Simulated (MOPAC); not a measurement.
**AlGeH3ClF (SMILES [F][Al]([Cl])[GeH3]): PM6-D3H4**

We compute a geometry optimisation of AlGeH3ClF. 

Program for the calculation: MOPAC 23.2.5.

2 further runs of the same task are left out: 2 set aside as unsound or not needed.

## 1. The molecule

AlGeH3ClF has 7 atoms, charge 0, and is taken as a singlet. SMILES: `[F][Al]([Cl])[GeH3]`. All atoms were displaced at random from a relaxed shape. The run starts from this shape.

Bond lengths: F1–Al2 1.665 Å, Al2–Cl3 2.067 Å, Al2–Ge4 2.451 Å, Ge4–H5 1.533 Å, Ge4–H6 1.543 Å, Ge4–H7 1.544 Å. Angles: F1–Al2–Cl3 116.6°, F1–Al2–Ge4 118.8°, Cl3–Al2–Ge4 124.6°, Al2–Ge4–H5 110.5°, Al2–Ge4–H6 111.6°, Al2–Ge4–H7 111.0°, H5–Ge4–H6 107.9°, H5–Ge4–H7 107.5°, H6–Ge4–H7 108.2°.

## 2. A structure relaxation at PM6-D3H4

calc.mop reads:

```
PM6-D3H4 SINGLET CYCLES=300 BONDS GRADIENTS GNORM=0.01 DISP THREADS=1 AUX(PRECISION=6)
AlClFGeH3 optimise
[F][Al]([Cl])[GeH3]
F      1.681157 +1    -0.551048 +1     1.939552 +1
Al     0.683041 +1    -0.963442 +1     0.671976 +1
Cl     0.537251 +1    -2.976241 +1     0.223488 +1
Ge    -0.511297 +1     0.816836 +1    -0.515347 +1
H      0.479669 +1     1.812731 +1    -1.127897 +1
H     -1.447180 +1     1.599999 +1     0.428705 +1
H     -1.361378 +1     0.239327 +1    -1.667087 +1
```

Started as:

```sh
$ mopac calc.mop
```

calc.out:

```text
MOPAC v23.2.5
PM6-D3H4 CALCULATION RESULTS
[...]
 *  GNORM      - EXIT WHEN GRADIENT NORM DROPS BELOW 0.010
[...]
           Empirical Formula: H3 F Al Cl Ge  =     7 atoms
      MOLECULAR POINT GROUP   :   Cs
[...]
 CYCLE:     1 TIME:   0.016 TIME LEFT:  2.00D  GRAD.:   127.365 HEAT: -174.9829
[...]
 CYCLE:    34 TIME:   0.008 TIME LEFT:  2.00D  GRAD.:     0.016 HEAT: -194.6277
[...]
     SCF FIELD WAS ACHIEVED
[...]
                              SUM =       -194.62768 KCAL/MOL = FINAL HEAT OF FORMATION
          TOTAL ENERGY            =       -904.15764 EV
          ELECTRONIC ENERGY       =      -1928.05056 EV
          CORE-CORE REPULSION     =       1023.89293 EV
          COSMO AREA              =        136.00 SQUARE ANGSTROMS
          COSMO VOLUME            =        129.05 CUBIC ANGSTROMS
          GRADIENT NORM           =          0.01582          =       0.00598 PER ATOM
          IONIZATION POTENTIAL    =         11.091031 EV
          HOMO LUMO ENERGIES (EV) =        -11.091  0.467
          NO. OF FILLED LEVELS    =         12
          MOLECULAR WEIGHT        =        157.0466         POINT GROUP:  Cs
[...]
                             CARTESIAN COORDINATES
   1    F        1.620778635    -0.583841152     1.856712940
   2   Al        0.603987391    -0.828453603     0.599546075
   3   Cl        0.531434413    -2.878390526     0.236981434
   4   Ge       -0.466406248     0.741790395    -0.477525809
   5    H        0.613931446     1.684532140    -1.015820944
   6    H       -1.356283380     1.425143498     0.565020311
   7    H       -1.261845600     0.042867481    -1.582071430
           Empirical Formula: H3 F Al Cl Ge  =     7 atoms
      MOLECULAR POINT GROUP   :   Cs
[...]
              NET ATOMIC CHARGES AND DIPOLE CONTRIBUTIONS
  ATOM NO.   TYPE          CHARGE      No. of ELECS.   s-Pop       p-Pop       d-Pop
    1          F          -0.402290        7.4023     1.96470     5.43759
    2         Al           0.844274        2.1557     0.89757     1.20114     0.05701
    3         Cl          -0.344564        7.3446     1.98857     5.35250     0.00350
    4         Ge          -0.650206        4.6502     1.24344     3.40676
    5          H           0.184926        0.8151     0.81507
    6          H           0.184965        0.8150     0.81503
    7          H           0.182895        0.8171     0.81710
 DIPOLE           X         Y         Z       TOTAL
 POINT-CHG.    -1.874     3.016    -1.847     4.002
 HYBRID         0.160    -0.214     0.165     0.314
 SUM           -1.714     2.802    -1.682     3.690
[...]
 * JOB ENDED NORMALLY *
[...]
```

Run time: 0.18 s. Hardware: 1 thread of Arm Neoverse N1, shared host.

Steps, from the record of the run:

| step | energy from the first frame kept (eV) | largest force (eV/Å) |
| --- | --- | --- |
| 0 | 0.0000 | 4.1505 |
| 2 | -0.5984 | 3.5274 |
| 4 | -0.7387 | 1.0834 |
| 6 | -0.8142 | 0.4791 |
| 8 | -0.8411 | 0.1439 |
| 10 | -0.8488 | 0.1899 |
| 12 | -0.8512 | 0.0246 |
| 14 | -0.8514 | 0.0429 |
| 16 | -0.8518 | 0.0348 |
| 18 | -0.8519 | 0.0206 |
| 20 | -0.8519 | 0.0073 |
| 22 | -0.8519 | 0.0018 |
| 24 | -0.8519 | 0.0012 |
| 26 | -0.8519 | 0.0006 |
| 28 | -0.8519 | 0.0004 |
| 30 | -0.8519 | 0.0004 |
| 32 | -0.8519 | 0.0006 |
| 33 | -0.8519 | 0.0005 |

After the run. Bond lengths: F1–Al2 1.635 Å, Al2–Cl3 2.083 Å, Al2–Ge4 2.184 Å, Ge4–H5 1.532 Å, Ge4–H6 1.532 Å, Ge4–H7 1.530 Å. Angles: F1–Al2–Cl3 107.6°, F1–Al2–Ge4 125.2°, Cl3–Al2–Ge4 127.2°, Al2–Ge4–H5 105.7°, Al2–Ge4–H6 105.7°, Al2–Ge4–H7 106.4°, H5–Ge4–H6 112.0°, H5–Ge4–H7 113.2°, H6–Ge4–H7 113.1°.

## 3. What came out

Level: PM6-D3H4.

```
               quantity            value
total energy at the end     -33.22718 Eh
          dipole moment           3.69 D
            HOMO energy        -11.09 eV
            LUMO energy          0.47 eV
          HOMO–LUMO gap         11.56 eV
      dispersion energy     -1.32 kJ/mol
      heat of formation  -194.6 kcal/mol
```

What this shows: At the final geometry: Bond lengths: F1–Al2 1.635 Å, Al2–Cl3 2.083 Å, Al2–Ge4 2.184 Å, Ge4–H5 1.532 Å, Ge4–H6 1.532 Å, Ge4–H7 1.530 Å. Angles: F1–Al2–Cl3 107.6°, F1–Al2–Ge4 125.2°, Cl3–Al2–Ge4 127.2°, Al2–Ge4–H5 105.7°, Al2–Ge4–H6 105.7°, Al2–Ge4–H7 106.4°, H5–Ge4–H6 112.0°, H5–Ge4–H7 113.2°, H6–Ge4–H7 113.1°. The optimisation took 33 steps and changed the energy by -0.852 eV.
